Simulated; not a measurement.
# CdTe: gaps at several levels of theory

Aim: the band edges of CdTe at several levels of theory, all at one geometry, and what each level costs.

Computed with an electronic-structure code (DFT PBEsol, scalar-relativistic, plane waves, PAW, unless a step's input says otherwise).

That is the level of the relaxation; later steps name their own.

1 further run of the same task is left out (set aside as unsound or not needed).

## (1) The system as given

The structure is hexagonal, space group P6_3mc (No. 186). The conventional cell has a = 4.583 Å, b = 4.583 Å, c = 7.516 Å, α = 90.00°, β = 90.00°, γ = 120.00°. Cd (site symmetry 3m) is surrounded by 4 Te at 2.81 Å. Around Te (site symmetry 3m) lie 4 Cd at 2.81 Å.

As a file:

```
Cd Te
1.0
     4.58267    0.00000    0.00000
    -2.29134    3.96871    0.00000
     0.00000    0.00000    7.51637
Cd Te
2 2
Cartesian
  0.0000 2.6458 0.0398
  2.2913 1.3229 3.7980
  0.0000 2.6458 2.8540
  2.2913 1.3229 6.6122
```

It is the result of an earlier relaxation at this level (volume 34.18 Å³/atom; gap on the mesh: 0.69 eV).

## (2) Band edges over the whole zone

Input file input.yaml:

```yaml
crystal:
  lattice:
    - [4.5826748352, 2.9e-09, 0.0]
    - [-2.2913374201, 3.9687128231, 0.0]
    - [0.0, 0.0, 7.5163732315]
  atoms:
    - { symbol: Cd, position: [0.3333333333, 0.6666666667, 0.0052996898] }
    - { symbol: Cd, position: [0.6666666667, 0.3333333333, 0.5052996898] }
    - { symbol: Te, position: [0.3333333333, 0.6666666667, 0.3797003102] }
    - { symbol: Te, position: [0.6666666667, 0.3333333333, 0.8797003102] }
basis:
  ecutwfc: 420
kpoints:
  mp_grid: { grid: [9, 9, 4] }
  band_path: { path: [VBM, CBM], npoints: 2 }
hamiltonian:
  xc: pbesol
scf:
  occupations: { method: gaussian, width: 0.02 }
output:
  forces: true
  stress: true
  eigenvalues: true
```

Launch:

```console
$ dft run input.yaml --threads 2 --pin off --max-ram 5120MiB --backend cpu --events-out ev --progress --plain --runs-dir out
```

What it wrote, shortened:

```text
Warning: RAYON_NUM_THREADS=2 ignored (pool sized by the plan → 2); use --threads N
[...]
Pseudopotentials: kind: paw
Pseudopotential: Cd, paw, valence charge 20, recommended cutoff 420 eV (normal), Cd.paw
Pseudopotential: Te, paw, valence charge 16, recommended cutoff 420 eV (normal), Te.paw
Functional definition: PBEsol
[...]
Crystal: 4 atoms, lattice volume = 136.703 Å³
Basis set: ecut = 420 eV, 2707 PW (Γ), exchange–correlation on 64×64×108 points (8 copies of the dense FFT grid, shifted against one another)
Bands: 44, of which v1, the nominal top of the filled ones, is band 36 counted from 1 (35 counted from 0)
Symmetry: 12 space group operations
Space group: P63mc (ITA 186), of the structure as read, at distance tolerance 5.2e-5 Å
k-points: 36 of 324 (time reversal used)
[...]
SCF iter   1: F=—  HF=-30172.681587 eV  |F-HF|=—  |Δ(HF+E_count)|=         —  Δρ=3.73e-3  dr2=2.45e-2  ethr=1.77e-3  ⟨swp⟩=7.6  Hψ=6493  notcnv=0  defer=4
[...]
SCF iter   7: F=-30172.674127 eV  HF=-30172.674127 eV  |F-HF|=5.54e-8  |Δ(HF+E_count)|=   1.38e-6  Δρ=6.72e-6  dr2=6.57e-8  ethr=1.39e-10  ⟨swp⟩=10.5  Hψ=7546  notcnv=0
[...]
NSCF: frozen V_eff on 28 k-points
NSCF: frozen V_eff on 28 k-points
NSCF: frozen V_eff on 9 k-points
NSCF: frozen V_eff on 3 k-points
NSCF: frozen V_eff on 3 k-points
NSCF: frozen V_eff on 3 k-points
NSCF: frozen V_eff on 3 k-points
NSCF: frozen V_eff on 3 k-points
NSCF: frozen V_eff on 3 k-points
NSCF: frozen V_eff on 3 k-points
SCF converged after 7 iterations
Free energy (F): -30172.674127 eV
[...]
E sigma→0 (E₀):  -30172.674127 eV
Fermi energy:    7.622536 eV
[...]
--- Forces (eV/Å), atoms counted from 1 ---
  atom   1  Cd     0.00000000    -0.00000000    -0.00016774
  atom   2  Cd     0.00000000     0.00000000    -0.00016774
  atom   3  Te     0.00000000    -0.00000000     0.00017268
  atom   4  Te     0.00000000    -0.00000000     0.00017268
[...]
--- Stress (GPa, compression-positive) ---
       -0.000108       0.000000       0.000000
        0.000000      -0.000108      -0.000000
       -0.000000       0.000000      -0.001716
  P = ⅓ Tr σ = -0.0006 GPa (-0.006 kbar)
--- Band table (eV; the first three rows and the last of 36) ---
[...]
```

It took 20 s on 2 threads of Arm Neoverse V2, shared host; peak memory 0.46 GiB.

## (3) Levels with PBEsol

Changes to input.yaml since step 2:

```diff
@@ -14,3 +14,11 @@
   mp_grid: { grid: [9, 9, 4] }
-  band_path: { path: [VBM, CBM], npoints: 2 }
+  band_path:
+    path:
+      - [0.0, 0.0, 0.0]
+      - [0.5, 0.0, 0.0]
+      - [0.3333333333, 0.3333333333, 0.0]
+      - [0.0, 0.0, 0.5]
+      - [0.5, 0.0, 0.5]
+      - [0.3333333333, 0.3333333333, 0.5]
+    npoints: 1
 hamiltonian:
@@ -19,2 +27,3 @@
   occupations: { method: gaussian, width: 0.02 }
+  n_extra_bands: 5
 output:
@@ -23 +32,5 @@
   eigenvalues: true
+  write_density: true
+  write_potential: true
+  elf: true
+  volumetric_format: npy
```

Launch:

```console
$ dft run input.yaml --threads 2 --pin off --max-ram 5120MiB --backend cpu --events-out ev --progress --plain --runs-dir out
```

What it wrote:

```text
Warning: RAYON_NUM_THREADS=2 ignored (pool sized by the plan → 2); use --threads N
scf.n_extra_bands = 5 over 36 filled bands (N_el = 72.0): the run solves 41 bands
Engine: dft, aarch64-unknown-linux-gnu
Pseudopotentials: kind: paw
Pseudopotential: Cd, paw, valence charge 20, recommended cutoff 420 eV (normal), Cd.paw
Pseudopotential: Te, paw, valence charge 16, recommended cutoff 420 eV (normal), Te.paw
Functional definition: PBEsol
  exchange = pbesol_x
  correlation = pbesol_c
Crystal: 4 atoms, lattice volume = 136.703 Å³
Basis set: ecut = 420 eV, 2707 PW (Γ), exchange–correlation on 64×64×108 points (8 copies of the dense FFT grid, shifted against one another)
Bands: 41, of which v1, the nominal top of the filled ones, is band 36 counted from 1 (35 counted from 0)
Symmetry: 12 space group operations
Space group: P63mc (ITA 186), of the structure as read, at distance tolerance 5.2e-5 Å
k-points: 36 of 324 (time reversal used)
Non-local potential: Cd, projectors of the file, l = 0: 3, l = 1: 2, l = 2: 2, l = 3: 1
Non-local potential: Te, projectors of the file, l = 0: 2, l = 1: 2, l = 2: 2, l = 3: 2
PAW form: soft (Blöchl's): semilocal exchange-correlation on the pseudo side does not see the compensation charge
PAW frozen core: Cd, regenerated for the run's functional, and the local potential with it (the file was generated under x = pbe(κ = 0.804, μ = 0.2195149727645171), c = pbe(β = 0.06672455060314922))
PAW frozen core: Te, regenerated for the run's functional, and the local potential with it (the file was generated under x = pbe(κ = 0.804, μ = 0.2195149727645171), c = pbe(β = 0.06672455060314922))
PAW one-centre angular grid: Cd, 590 points (default); XC on 64 Gauss nodes
PAW one-centre angular grid: Te, 590 points (default); XC on 64 Gauss nodes
Initial density: superposition of atomic densities (neutral atoms: chi_scale 0, normalization atom), corrected by the library's trained network
Initial wavefunctions: pseudopotential atomic-orbital guess
Functional: x = pbesol(κ = 0.804, μ = 0.12345679012345678), c = pbesol(β = 0.046)
SCF iter   1: F=—  HF=-30172.681433 eV  |F-HF|=—  |Δ(HF+E_count)|=         —  Δρ=3.74e-3  dr2=2.51e-2  ethr=1.77e-3  ⟨swp⟩=7.4  Hψ=5698  notcnv=0
preconditioner: auto → Resta (q_TF=auto, 2.452 Å⁻¹)  ε∞=4.4  [insulator: Δε(μ)=0.659 eV  Ē_g=10.292 eV  σ=0.020 eV  W_gap=1.00  n_scr=34 (ndim 8)  ℏωp=19.1 eV  f_vac=0.190  D(μ)=0.00/eV (n_scr^D=0)  ε∞_Penn≈4.4]
SCF iter   2: F=—  HF=-30172.674856 eV  |F-HF|=—  |Δ(HF+E_count)|=   6.58e-3  Δρ=1.61e-3  dr2=6.26e-3  ethr=3.49e-5  ⟨swp⟩=2.3  Hψ=2560  notcnv=0  defer=36
SCF iter   3: F=—  HF=-30172.673864 eV  |F-HF|=—  |Δ(HF+E_count)|=   9.91e-4  Δρ=3.82e-4  dr2=3.88e-4  ethr=8.69e-6  ⟨swp⟩=2.0  Hψ=2232  notcnv=0  defer=36
SCF iter   4: F=—  HF=-30172.674044 eV  |F-HF|=—  |Δ(HF+E_count)|=   1.80e-4  Δρ=1.71e-4  dr2=7.37e-5  ethr=5.39e-7  ⟨swp⟩=2.0  Hψ=2448  notcnv=0  defer=36
SCF iter   5: F=—  HF=-30172.674107 eV  |F-HF|=—  |Δ(HF+E_count)|=   6.25e-5  Δρ=6.88e-5  dr2=1.18e-5  ethr=1.02e-7  ⟨swp⟩=2.0  Hψ=2088  notcnv=0  defer=36
SCF iter   6: F=—  HF=-30172.674125 eV  |F-HF|=—  |Δ(HF+E_count)|=   1.84e-5  Δρ=2.46e-5  dr2=9.03e-7  ethr=1.64e-8  ⟨swp⟩=2.0  Hψ=2088  notcnv=0  defer=36
SCF iter   7: F=-30172.674127 eV  HF=-30172.674127 eV  |F-HF|=8.56e-8  |Δ(HF+E_count)|=   1.59e-6  Δρ=7.63e-6  dr2=8.33e-8  ethr=1.39e-10  ⟨swp⟩=12.4  Hψ=11412  notcnv=0
SCF 1 converged in 7 iterations: F = -30172.674127 eV  dr2 = 8.33e-8
NSCF: frozen V_eff on 6 k-points
SCF converged after 7 iterations
Free energy (F): -30172.674127 eV
Harris-Foulkes:  -30172.674127 eV  (|F-HF|=8.56e-8)
Internal energy: -30172.674127 eV  (E = F + TS)
E sigma→0 (E₀):  -30172.674127 eV
Fermi energy:    7.622538 eV
--- Per-component energies (eV) ---
  E_band       = -1590.669635
  E_kinetic    = 1371.479311
  E_local      = -10885.942035  (includes V_loc(G=0)·N_el)
  E_nonlocal   = -542.376051
  E_hartree    = 5478.521758
  E_xc         = -597.169980
  E_vxc        = -649.832687  (∫ρ·V_xc dr)
  E_paw        = -17197.867637  (= ΣΔE_a)
  E_vpaw       = -1841.064242  (= ΣTr[D̂ρ^β])
  E_aug_tail   = -0.000305  (compensation charges beyond the density's cutoff)
  E_ewald      = -7800.752737
  E_core_change = 1.433550  (= ΣΔE_core)
  E_smearing   = -0.000000  (= −TS)
  E_closure    = 0.000000  (closes the sum)
  Σ components = -30172.674127   (vs F -30172.674127, Δ=0.00e0)
--- Forces (eV/Å), atoms counted from 1 ---
  atom   1  Cd    -0.00000000    -0.00000000    -0.00016580
  atom   2  Cd     0.00000000     0.00000000    -0.00016580
  atom   3  Te    -0.00000000    -0.00000000     0.00016672
  atom   4  Te     0.00000000     0.00000000     0.00016672
  max |Σ_I F_I| component: 1.85e-6 eV/Å
--- Stress (GPa, compression-positive) ---
       -0.000114       0.000000      -0.000000
        0.000000      -0.000114      -0.000000
        0.000000      -0.000000      -0.001729
  P = ⅓ Tr σ = -0.0007 GPa (-0.007 kbar)
--- Band table (eV; the first three rows and the last of 36) ---
  k-point 0: bands = ["-94.7159", "-94.7159", "-55.8090", "-55.8090", "-55.8090", "-55.8090", "-55.8086", "-55.8085", "-28.7105", "-28.7105", "-28.7088", "-28.7088", "-28.7087", "-28.7087", "-28.7010", "-28.7010", "-28.7007", "-28.7007", "-3.9336", "-3.5293", "-0.9701", "-0.9641", "-0.9641", "-0.9167", "-0.9167", "-0.7281", "-0.7281", "-0.6952", "-0.6952", "-0.3693", "2.8168", "6.4803", "6.4803", "7.2051", "7.2783", "7.2783", "7.9664", "8.8396", "11.7761", "11.7761", "11.9946"]
  k-point 1: bands = ["-94.7159", "-94.7159", "-55.8090", "-55.8090", "-55.8090", "-55.8090", "-55.8086", "-55.8085", "-28.7105", "-28.7105", "-28.7088", "-28.7088", "-28.7087", "-28.7087", "-28.7010", "-28.7010", "-28.7008", "-28.7008", "-3.8731", "-3.5859", "-0.9584", "-0.9584", "-0.9299", "-0.9250", "-0.9250", "-0.7222", "-0.7222", "-0.6989", "-0.6989", "-0.5338", "3.3152", "5.9707", "6.5842", "6.5842", "7.1458", "7.1458", "8.9557", "8.9646", "11.7610", "11.8916", "11.8916"]
  k-point 2: bands = ["-94.7159", "-94.7159", "-55.8090", "-55.8090", "-55.8090", "-55.8090", "-55.8086", "-55.8086", "-28.7105", "-28.7105", "-28.7087", "-28.7087", "-28.7087", "-28.7087", "-28.7009", "-28.7009", "-28.7009", "-28.7009", "-3.7277", "-3.7277", "-0.9431", "-0.9431", "-0.9431", "-0.9431", "-0.7864", "-0.7864", "-0.7095", "-0.7095", "-0.7095", "-0.7095", "4.4992", "4.4992", "6.8510", "6.8510", "6.8510", "6.8510", "9.2345", "9.2345", "12.2306", "12.2306", "12.2306"]
  k-point 35: bands = ["-94.7159", "-94.7159", "-55.8090", "-55.8090", "-55.8090", "-55.8090", "-55.8085", "-55.8085", "-28.7102", "-28.7102", "-28.7087", "-28.7087", "-28.7087", "-28.7087", "-28.7007", "-28.7007", "-28.7007", "-28.7007", "-3.4309", "-3.4309", "-0.8666", "-0.8666", "-0.8621", "-0.8621", "-0.7293", "-0.7293", "-0.7255", "-0.7255", "-0.2191", "-0.2191", "2.9771", "2.9771", "4.7797", "4.7797", "6.1043", "6.1043", "10.1129", "10.1129", "12.2229", "12.2229", "12.8392"]
```

Run time: 12 s. Hardware: 2 threads of Arm Neoverse V2, shared host; peak memory 0.45 GiB.

Levels at named points, in eV from the top of the last band filled by count:

| point | band 34 | band 35 | band 36 | band 37 | band 38 | band 39 |
| --- | --- | --- | --- | --- | --- | --- |
| Γ | -0.07 | 0.00 | 0.00 | 0.69 | 1.56 | 4.50 |
| M | -1.87 | -1.44 | -0.79 | 2.38 | 2.61 | 4.02 |
| K | -1.97 | -1.97 | -1.78 | 3.25 | 4.13 | 4.13 |
| A | -0.43 | -0.43 | -0.43 | 1.96 | 1.96 | 4.95 |
| L | -1.44 | -1.39 | -1.39 | 2.19 | 2.19 | 3.75 |
| H | -2.50 | -1.17 | -1.17 | 2.83 | 2.83 | 4.94 |

## (4) The run at r2SCAN

Changes to input.yaml since step 3:

```diff
@@ -11,3 +11,3 @@
 basis:
-  ecutwfc: 420
+  ecutwfc: 500
 kpoints:
@@ -24,3 +24,3 @@
 hamiltonian:
-  xc: pbesol
+  xc: r2scan
 scf:
```

Launch:

```console
$ dft run input.yaml --threads 2 --pin off --max-ram 5120MiB --backend cpu --events-out ev --progress --plain --runs-dir out
```

What it wrote:

```text
Warning: RAYON_NUM_THREADS=2 ignored (pool sized by the plan → 2); use --threads N
scf.n_extra_bands = 5 over 36 filled bands (N_el = 72.0): the run solves 41 bands
Engine: dft, aarch64-unknown-linux-gnu
Pseudopotentials: kind: paw
Pseudopotential: Cd, paw, valence charge 20, recommended cutoff 500 eV (meta_gga), Cd.paw
Pseudopotential: Te, paw, valence charge 16, recommended cutoff 500 eV (meta_gga), Te.paw
Functional definition: r2SCAN
  parameter k0 = 0.174
  parameter k1 = 0.065
  parameter a1 = 4.9479
  exchange = r2scan_x(k0 = k0, k1 = k1, a1 = a1)
  correlation = r2scan_c
Crystal: 4 atoms, lattice volume = 136.703 Å³
Basis set: ecut = 500 eV, 3453 PW (Γ), exchange–correlation on 144×144×240 points (64 copies of the dense FFT grid, shifted against one another)
Bands: 41, of which v1, the nominal top of the filled ones, is band 36 counted from 1 (35 counted from 0)
Symmetry: 12 space group operations
Space group: P63mc (ITA 186), of the structure as read, at distance tolerance 5.2e-5 Å
k-points: 36 of 324 (time reversal used)
Non-local potential: Cd, projectors of the file, l = 0: 3, l = 1: 2, l = 2: 2, l = 3: 1
Non-local potential: Te, projectors of the file, l = 0: 2, l = 1: 2, l = 2: 2, l = 3: 2
PAW form: soft (Blöchl's): semilocal exchange-correlation on the pseudo side does not see the compensation charge
PAW frozen core: Cd, regenerated for the run's functional (the file was generated under x = pbe(κ = 0.804, μ = 0.2195149727645171), c = pbe(β = 0.06672455060314922))
PAW frozen core: Te, regenerated for the run's functional (the file was generated under x = pbe(κ = 0.804, μ = 0.2195149727645171), c = pbe(β = 0.06672455060314922))
PAW one-centre angular grid: Cd, 590 points (default); XC on 160 Gauss nodes
PAW one-centre angular grid: Te, 590 points (default); XC on 160 Gauss nodes
Initial density: superposition of atomic densities (neutral atoms: chi_scale 0, normalization atom), corrected by the library's trained network
Initial wavefunctions: pseudopotential atomic-orbital guess
Functional: x = r2scan, c = r2scan; τ floored in thin density (d = 2e-4 eV/Å³)
SCF iter   1: F=—  HF=-30528.236995 eV  |F-HF|=—  |Δ(HF+E_count)|=         —  Δρ=4.51e-3  dr2=1.73e-2  dr2_τ=2.16e-2  ethr=1.77e-3  ⟨swp⟩=7.3  Hψ=5692  notcnv=0
preconditioner: auto → Resta (q_TF=auto, 2.452 Å⁻¹)  ε∞=4.0  [insulator: Δε(μ)=1.270 eV  Ē_g=11.038 eV  σ=0.020 eV  W_gap=1.00  n_scr=34 (ndim 8)  ℏωp=19.1 eV  f_vac=0.188  D(μ)=0.00/eV (n_scr^D=0)  ε∞_Penn≈4.0]
SCF iter   2: F=—  HF=-30528.249669 eV  |F-HF|=—  |Δ(HF+E_count)|=   1.27e-2  Δρ=2.45e-3  dr2=3.94e-3  dr2_τ=7.39e-4  ethr=2.40e-5  ⟨swp⟩=3.0  Hψ=2655  notcnv=0  defer=36
SCF iter   3: F=—  HF=-30528.251710 eV  |F-HF|=—  |Δ(HF+E_count)|=   2.04e-3  Δρ=6.34e-4  dr2=5.13e-4  dr2_τ=1.78e-5  ethr=5.48e-6  ⟨swp⟩=2.9  Hψ=2540  notcnv=0  defer=36
SCF iter   4: F=—  HF=-30528.251969 eV  |F-HF|=—  |Δ(HF+E_count)|=   2.59e-4  Δρ=1.39e-4  dr2=4.86e-5  dr2_τ=1.72e-6  ethr=7.13e-7  ⟨swp⟩=2.0  Hψ=2092  notcnv=0  defer=36
SCF iter   5: F=—  HF=-30528.251939 eV  |F-HF|=—  |Δ(HF+E_count)|=   3.05e-5  Δρ=5.82e-5  dr2=6.35e-6  dr2_τ=1.63e-7  ethr=6.75e-8  ⟨swp⟩=2.0  Hψ=2448  notcnv=0  defer=36
SCF iter   6: F=—  HF=-30528.251943 eV  |F-HF|=—  |Δ(HF+E_count)|=   4.09e-6  Δρ=1.20e-5  dr2=3.29e-7  dr2_τ=3.89e-9  ethr=8.82e-9  ⟨swp⟩=2.0  Hψ=2088  notcnv=0  defer=36
SCF iter   7: F=-30528.251943 eV  HF=-30528.251943 eV  |F-HF|=6.64e-9  |Δ(HF+E_count)|=   2.90e-7  Δρ=3.20e-6  dr2=1.21e-8  dr2_τ=5.39e-10  ethr=1.39e-10  ⟨swp⟩=14.3  Hψ=10633  notcnv=0
SCF 1 converged in 7 iterations: F = -30528.251943 eV  dr2 = 1.21e-8
NSCF: frozen V_eff on 6 k-points
SCF converged after 7 iterations
Free energy (F): -30528.251943 eV
Harris-Foulkes:  -30528.251943 eV  (|F-HF|=6.64e-9)
Internal energy: -30528.251943 eV  (E = F + TS)
E sigma→0 (E₀):  -30528.251943 eV
Fermi energy:    7.825784 eV
--- Per-component energies (eV) ---
  E_band       = -1658.080713
  E_kinetic    = 1371.841217
  E_local      = -10883.932566  (includes V_loc(G=0)·N_el)
  E_nonlocal   = -551.389625
  E_hartree    = 5489.597784
  E_xc         = -567.224732
  E_vxc        = -715.640458  (∫ρ·V_xc dr)
  E_paw        = -17585.831389  (= ΣΔE_a)
  E_vpaw       = -1906.615025  (= ΣTr[D̂ρ^β])
  E_aug_tail   = -0.000066  (compensation charges beyond the density's cutoff)
  E_vtau       = 48.459625  (kinetic-family band-sum trace: ∫τ·v_τ [+ j·A + Jᵃ·Aᵃ] dr)
  E_ewald      = -7800.752737
  E_core_change = -0.559830  (= ΣΔE_core)
  E_smearing   = -0.000000  (= −TS)
  E_closure    = -0.000000  (closes the sum)
  Σ components = -30528.251943   (vs F -30528.251943, Δ=0.00e0)
--- Forces (eV/Å), atoms counted from 1 ---
  atom   1  Cd    -0.00000000    -0.00000000     0.00516435
  atom   2  Cd     0.00000000     0.00000000     0.00516435
  atom   3  Te    -0.00000000    -0.00000000    -0.00516537
  atom   4  Te     0.00000000     0.00000000    -0.00516537
  max |Σ_I F_I| component: 2.04e-6 eV/Å
--- Stress (GPa, compression-positive) ---
        1.369289       0.000000       0.000000
        0.000000       1.369289       0.000000
        0.000000      -0.000000       1.380988
  P = ⅓ Tr σ = 1.3732 GPa (13.732 kbar)
--- Band table (eV; the first three rows and the last of 36) ---
  k-point 0: bands = ["-97.7821", "-97.7821", "-57.9344", "-57.9344", "-57.9344", "-57.9344", "-57.9343", "-57.9342", "-29.6078", "-29.6078", "-29.6059", "-29.6059", "-29.6058", "-29.6058", "-29.5952", "-29.5952", "-29.5948", "-29.5948", "-4.3493", "-3.9458", "-1.4253", "-1.4193", "-1.4193", "-1.3687", "-1.3687", "-1.1684", "-1.1684", "-1.1364", "-1.1364", "-0.7750", "2.6852", "6.3635", "6.3635", "7.0942", "7.1663", "7.1663", "8.4851", "9.2322", "12.1408", "12.1408", "12.3727"]
  k-point 1: bands = ["-97.7821", "-97.7821", "-57.9344", "-57.9344", "-57.9344", "-57.9344", "-57.9343", "-57.9342", "-29.6078", "-29.6078", "-29.6059", "-29.6059", "-29.6058", "-29.6058", "-29.5952", "-29.5952", "-29.5949", "-29.5949", "-4.2880", "-4.0013", "-1.4131", "-1.4131", "-1.3798", "-1.3775", "-1.3775", "-1.1628", "-1.1628", "-1.1401", "-1.1401", "-0.9486", "3.2037", "5.9651", "6.4689", "6.4689", "7.0343", "7.0343", "9.3633", "9.3688", "12.1368", "12.2525", "12.2525"]
  k-point 2: bands = ["-97.7821", "-97.7821", "-57.9344", "-57.9344", "-57.9344", "-57.9344", "-57.9343", "-57.9343", "-29.6078", "-29.6078", "-29.6059", "-29.6059", "-29.6059", "-29.6059", "-29.5950", "-29.5950", "-29.5950", "-29.5950", "-4.1418", "-4.1418", "-1.3965", "-1.3965", "-1.3965", "-1.3965", "-1.2208", "-1.2208", "-1.1504", "-1.1504", "-1.1504", "-1.1504", "4.4403", "4.4403", "6.7385", "6.7385", "6.7385", "6.7385", "9.6494", "9.6494", "12.5932", "12.5932", "12.5932"]
  k-point 35: bands = ["-97.7821", "-97.7821", "-57.9344", "-57.9344", "-57.9344", "-57.9344", "-57.9343", "-57.9343", "-29.6075", "-29.6075", "-29.6059", "-29.6059", "-29.6058", "-29.6058", "-29.5949", "-29.5949", "-29.5949", "-29.5949", "-3.8484", "-3.8484", "-1.3160", "-1.3160", "-1.3108", "-1.3108", "-1.1701", "-1.1701", "-1.1655", "-1.1655", "-0.6128", "-0.6128", "2.8718", "2.8718", "4.6421", "4.6421", "5.9784", "5.9784", "10.4791", "10.4791", "12.4903", "12.4903", "13.2473"]
```

Run time: 20 s. Hardware: 2 threads of Arm Neoverse V2, shared host; peak memory 0.73 GiB.

Levels at named points, in eV from the top of the last band filled by count:

| point | band 34 | band 35 | band 36 | band 37 | band 38 | band 39 |
| --- | --- | --- | --- | --- | --- | --- |
| Γ | -0.07 | 0.00 | 0.00 | 1.32 | 2.07 | 4.97 |
| M | -1.89 | -1.44 | -0.79 | 2.77 | 3.11 | 4.38 |
| K | -1.98 | -1.98 | -1.80 | 3.58 | 4.59 | 4.59 |
| A | -0.43 | -0.43 | -0.43 | 2.48 | 2.48 | 5.43 |
| L | -1.45 | -1.40 | -1.40 | 2.62 | 2.62 | 4.18 |
| H | -2.52 | -1.19 | -1.19 | 3.31 | 3.31 | 5.32 |

(Part 1 of 2 ends here.)
